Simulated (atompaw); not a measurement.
# A PAW (atompaw) potential for lithium, from input to tests

Do these settings give a usable potential? It is generated, then checked for scattering, ghosts and hardness.

Program: atompaw 4.2.0.5. Reference atom: PBE, scalar-relativistic, spherical and spin-unpolarised. All values are calculated.

## Step 1: The atom and the settings

The settings as typed:

| Quantity | Value |
| --- | --- |
| element | lithium (Li, Z = 3) |
| type | PAW |
| frozen core | none |
| valence charge | 3 |
| reference configuration | 1s2 2s1 2p0 |
| partial waves | 1s (bound): rc 0.55 bohr; 2s (bound): rc 3.00 bohr; 2p (bound, empty): rc 3.00 bohr; 2p channel at 4.05 Ry: rc 3.00 bohr; 3d channel at 0.4 Ry: rc 3.00 bohr; 3d channel at 2.65 Ry: rc 3.00 bohr |
| local potential | bessel scheme, radius 2.15 bohr |
| core correction | not asked for |
| augmentation charge | besselshape compensation charge, radius 2.75 bohr; PAW radius 3.00 bohr; waves and projectors: custom rrkj gramschmidtortho |

The nodes and maxima of the atom's own shells, from an earlier all-electron run, set the scale for the radii.

All-electron outer shells of the reference configuration (PBE, scalar-relativistic, ld1.x):

```tsv
shell	level (eV)	outermost node (bohr)	outermost maximum (bohr)
1s	-51.85	–	0.36
2s	-2.87	0.83	3.12
2p	-1.09	–	3.81
```

## Step 2: Generation

File Li.input:

```
Li 3
GGA-PBE scalarrelativistic loggrid 1500 logderivrange -6 5 276
2 2 0 0 0 0
2 0 1
2 1 0
0 0 0
v
v
v
2
3.00 2.75 2.15 1.70
n
y
4.05
n
y
0.4
y
2.65
n
custom rrkj gramschmidtortho besselshape
bessel
0.55
3.00
3.00
3.00
3.00
3.00
PWSCFOUT
UPFDX 0.0125d0 UPFXMIN -7.d0 UPFZMESH 3.d0
END
```

Launch:

```sh
$ atompaw < Li.input > Li.log
```

What the program wrote to the file Li (summary file):

```text
 Completed calculations for Li (AE)

 Exchange-correlation type: GGA, Perdew-Burke-Ernzerhof

 Radial integration grid is logarithmic 
 r0 =   2.3230853E-03 h =   6.9692560E-03   n =      1500 rmax =   8.0000000E+01

 Scalar relativistic calculation

 AEatom converged in  20 iterations
   nz     =   3.00
   delta  =       3.632946259301E-17

 All Electron Orbital energies:         
  n  l      occupancy      energy
  1  0      2.0000000E+00 -3.8112491E+00
  2  0      1.0000000E+00 -2.1124894E-01
  2  1      0.0000000E+00 -8.0103356E-02

 Total energy
   Total                    :      -14.90439578696278

 ---
 Completed calculations for Li (SC)

 Exchange-correlation type: GGA, Perdew-Burke-Ernzerhof

 Radial integration grid is logarithmic 
 r0 =   2.3230853E-03 h =   6.9692560E-03   n =      1500 rmax =   8.0000000E+01

 Scalar relativistic calculation

 SCatom converged in   1 iterations
   nz     =   3.00
   delta  =       7.808098085922E-19

 Valence Electron Orbital energies:         
  n  l      occupancy      energy
   1  0      2.0000000E+00 -3.8112491E+00
   2  0      1.0000000E+00 -2.1124894E-01
   2  1      0.0000000E+00 -8.0103356E-02

 Total energy
   Total                    :      -14.90439578661853
   Valence                  :      -14.90439578661853

 PAW parameters: 
       lmax =            2
         rc =    3.0004496019213001     
        irc =         1029
   rc_shape =    2.7595387180808513     
    rc_vloc =    2.1617260322734877     
    rc_core =    1.7051701554346115     
   Vloc: truncated form - Vps(r)=A.sin(qr)/r for r<rc
   Projector type: RRKJ pseudization + Gram-Schmidt ortho.
   Bessel compensation charge shape zeroed at   2.7595E+00

 Number of basis functions     6
 No.   n  nodes  l      Energy         Cp coeff         Occ
  1    1    0    0   -0.3811249E+01  0.1000000E+01  0.2000000E+01
  2    2    1    0   -0.2112489E+00  0.8831760E+00  0.1000000E+01
  3    2    0    1   -0.8010336E-01  0.1000000E+01  0.0000000E+00
  4  999    1    1    0.4050000E+01  0.5766096E+00  0.0000000E+00
  5  999    0    2    0.4000000E+00  0.1000000E+01  0.0000000E+00
  6  999    1    2    0.2650000E+01 -0.4616050E+00  0.0000000E+00

 Eigenvalues of overlap operator (in the basis of projectors):
    1        6.24618562E-04
    2        1.40809369E-01
    3        7.84838607E-01
    4        1.70842119E+01
    5        3.16147858E+01
    6        6.38859205E+01

 Orbital leakage outside PAW augmentation regions
   orb  is_core?  %out_of_sphere
   1 0    F           0.01
   2 0    F          67.18
   2 1    F          79.62

 Summary of PAW energies
   Total valence energy     :    -14.90441944132881
   Smooth energy            :      8.77625716310441
   One center               :    -23.68067660443323
   Smooth kinetic           :     11.44226548554038
   Vloc energy              :     -0.93176158664510
   Smooth exch-corr         :     -3.20534517049767
   One-center xc            :     -0.36866837416154
```

It took 0.48 s on 1 thread of Intel Xeon 6975P-C, shared host.

Partial waves on a coarse radial grid (AE all-electron, PS pseudo):

```csv
r (bohr),1s AE,1s PS
0.115,0.7588,0.5908
0.231,1.0870,1.0026
0.346,1.1768,1.1633
0.462,1.1433,1.1438
0.577,1.0503,1.0503
0.692,0.9328,0.9328
0.808,0.8094,0.8094
0.923,0.6923,0.6923
1.038,0.5857,0.5857
1.154,0.4907,0.4907
1.269,0.4090,0.4090
1.385,0.3385,0.3385
1.500,0.2793,0.2793
1.615,0.2294,0.2294
1.731,0.1875,0.1875
1.846,0.1532,0.1532
1.962,0.1249,0.1249
2.077,0.1018,0.1018
2.192,0.0830,0.0830
2.308,0.0674,0.0674
2.423,0.0548,0.0548
2.538,0.0445,0.0445
2.654,0.0361,0.0361
2.769,0.0293,0.0293
2.885,0.0237,0.0237
3.000,0.0192,0.0192
```

## Step 3: Scattering by logarithmic derivatives

Taken from the files of the generation run. The phase is arctan(r·u′/u) with u = r·R, unwrapped, with energies in Ry. A pole is an energy at which the radial function vanishes at the test radius. The pseudo phase is shifted by a multiple of π to meet the all-electron one at the reference energy. Levels narrower than the energy grid can be missing from the poles. The last column is the largest difference on the grid between −1 and +1 Ry.

| channel | radius (bohr) | reference (Ry) | poles AE | poles PS | window around the reference with phases within 0.05 rad (Ry) | largest difference near zero (rad) |
| --- | --- | --- | --- | --- | --- | --- |
| s | 3.00 | -0.21 | -3.82, 1.01 | -3.82, 0.93 | below 1.7 | 0.021 |
| p | 3.00 | -0.08 | 0.94, 4.67 | 1.14, 4.73 | below 0.6 | 0.061 |
| d | 3.00 | 0.40 | 2.73 | 2.73 | below 4.8 | 0.000 |

Phases (rad) along the scan:

```csv
E (Ry),p AE,p PS,d AE,d PS
-6.00,1.432,1.438,1.438,1.438
-5.52,1.426,1.432,1.433,1.433
-5.04,1.419,1.425,1.427,1.427
-4.56,1.411,1.418,1.420,1.420
-4.08,1.402,1.409,1.412,1.412
-3.60,1.390,1.398,1.403,1.403
-3.12,1.376,1.384,1.392,1.392
-2.64,1.357,1.367,1.379,1.379
-2.16,1.333,1.343,1.362,1.362
-1.68,1.297,1.309,1.340,1.340
-1.20,1.239,1.252,1.310,1.310
-0.72,1.124,1.136,1.265,1.265
-0.24,0.756,0.760,1.191,1.191
0.24,-0.840,-0.804,1.043,1.043
0.72,-1.468,-1.414,0.621,0.621
1.20,-1.659,-1.587,-0.593,-0.592
1.68,-1.825,-1.704,-1.244,-1.243
2.16,-2.201,-1.880,-1.450,-1.450
2.64,-3.722,-2.704,-1.554,-1.554
3.12,-4.397,-4.310,-1.631,-1.631
3.60,-4.567,-4.560,-1.710,-1.710
4.08,-4.649,-4.648,-1.829,-1.827
4.56,-4.702,-4.698,-2.136,-2.120
```

## Step 4: Cutoff and ghost test in a Bessel basis

This step uses the generator's waves and projectors in a separate script. Basis: spherical Bessel functions vanishing at 20 bohr, q² up to the cutoff; potential fixed at the reference.

All-electron valence levels (Ry): 1s -3.8112, 2s -0.2112, 2p -0.0801. The lowest levels of each channel (Ry) by cutoff; the last column sums, over occupied levels, occupation times the distance from the level at 400 Ry. A positive value at high cutoff is not a bound level.

```csv
cutoff (Ry),s #1,s #2,p #1,d #1,f #1,Σ f·Δε (mRy)
8,-0.2892,-0.2112,-0.0800,0.0439,0.0982,7044.0
21,-2.3197,-0.2112,-0.0801,0.0439,0.0982,2983.1
45,-3.3895,-0.2112,-0.0801,0.0439,0.0982,843.5
70,-3.6926,-0.2112,-0.0801,0.0439,0.0982,237.2
120,-3.8005,-0.2112,-0.0801,0.0439,0.0982,21.4
140,-3.8079,-0.2112,-0.0801,0.0439,0.0982,6.6
180,-3.8109,-0.2112,-0.0801,0.0439,0.0982,0.7
230,-3.8110,-0.2112,-0.0801,0.0439,0.0982,0.4
400,-3.8112,-0.2112,-0.0801,0.0439,0.0982,0.0
```

The sum stays within 10 mRy from 140 Ry and within 1 mRy from 180 Ry. The sum leaves out empty levels, which can need more. Ghost test: no level below the all-electron spectrum of its channel (s, p, d, f tested).

## Step 5: What came out

| quantity | value |
| --- | --- |
| cutoffs for 10 and 1 mRy, occupied levels | 140 Ry and 180 Ry |
| bound ghosts | none found |
| largest phase difference near zero energy, channels read | 0.061 rad |
| lowest eigenvalue of the overlap (Bessel basis) | 0.612 (s) |
| share of valence orbitals outside the PAW sphere | 1s 0 %, 2s 67 %, 2p 80 % |
| UPF file | written |

What this shows: The potential is very hard: the looser tolerance needs 140 Ry. The slowest occupied level is 1s: taken alone it needs 180 Ry to come within 1 mRy, against 6 Ry or less for 2s. The Bessel-basis test finds no level below the valence levels. Of the channels read, p scatters worst near zero energy, by up to 0.06 rad.
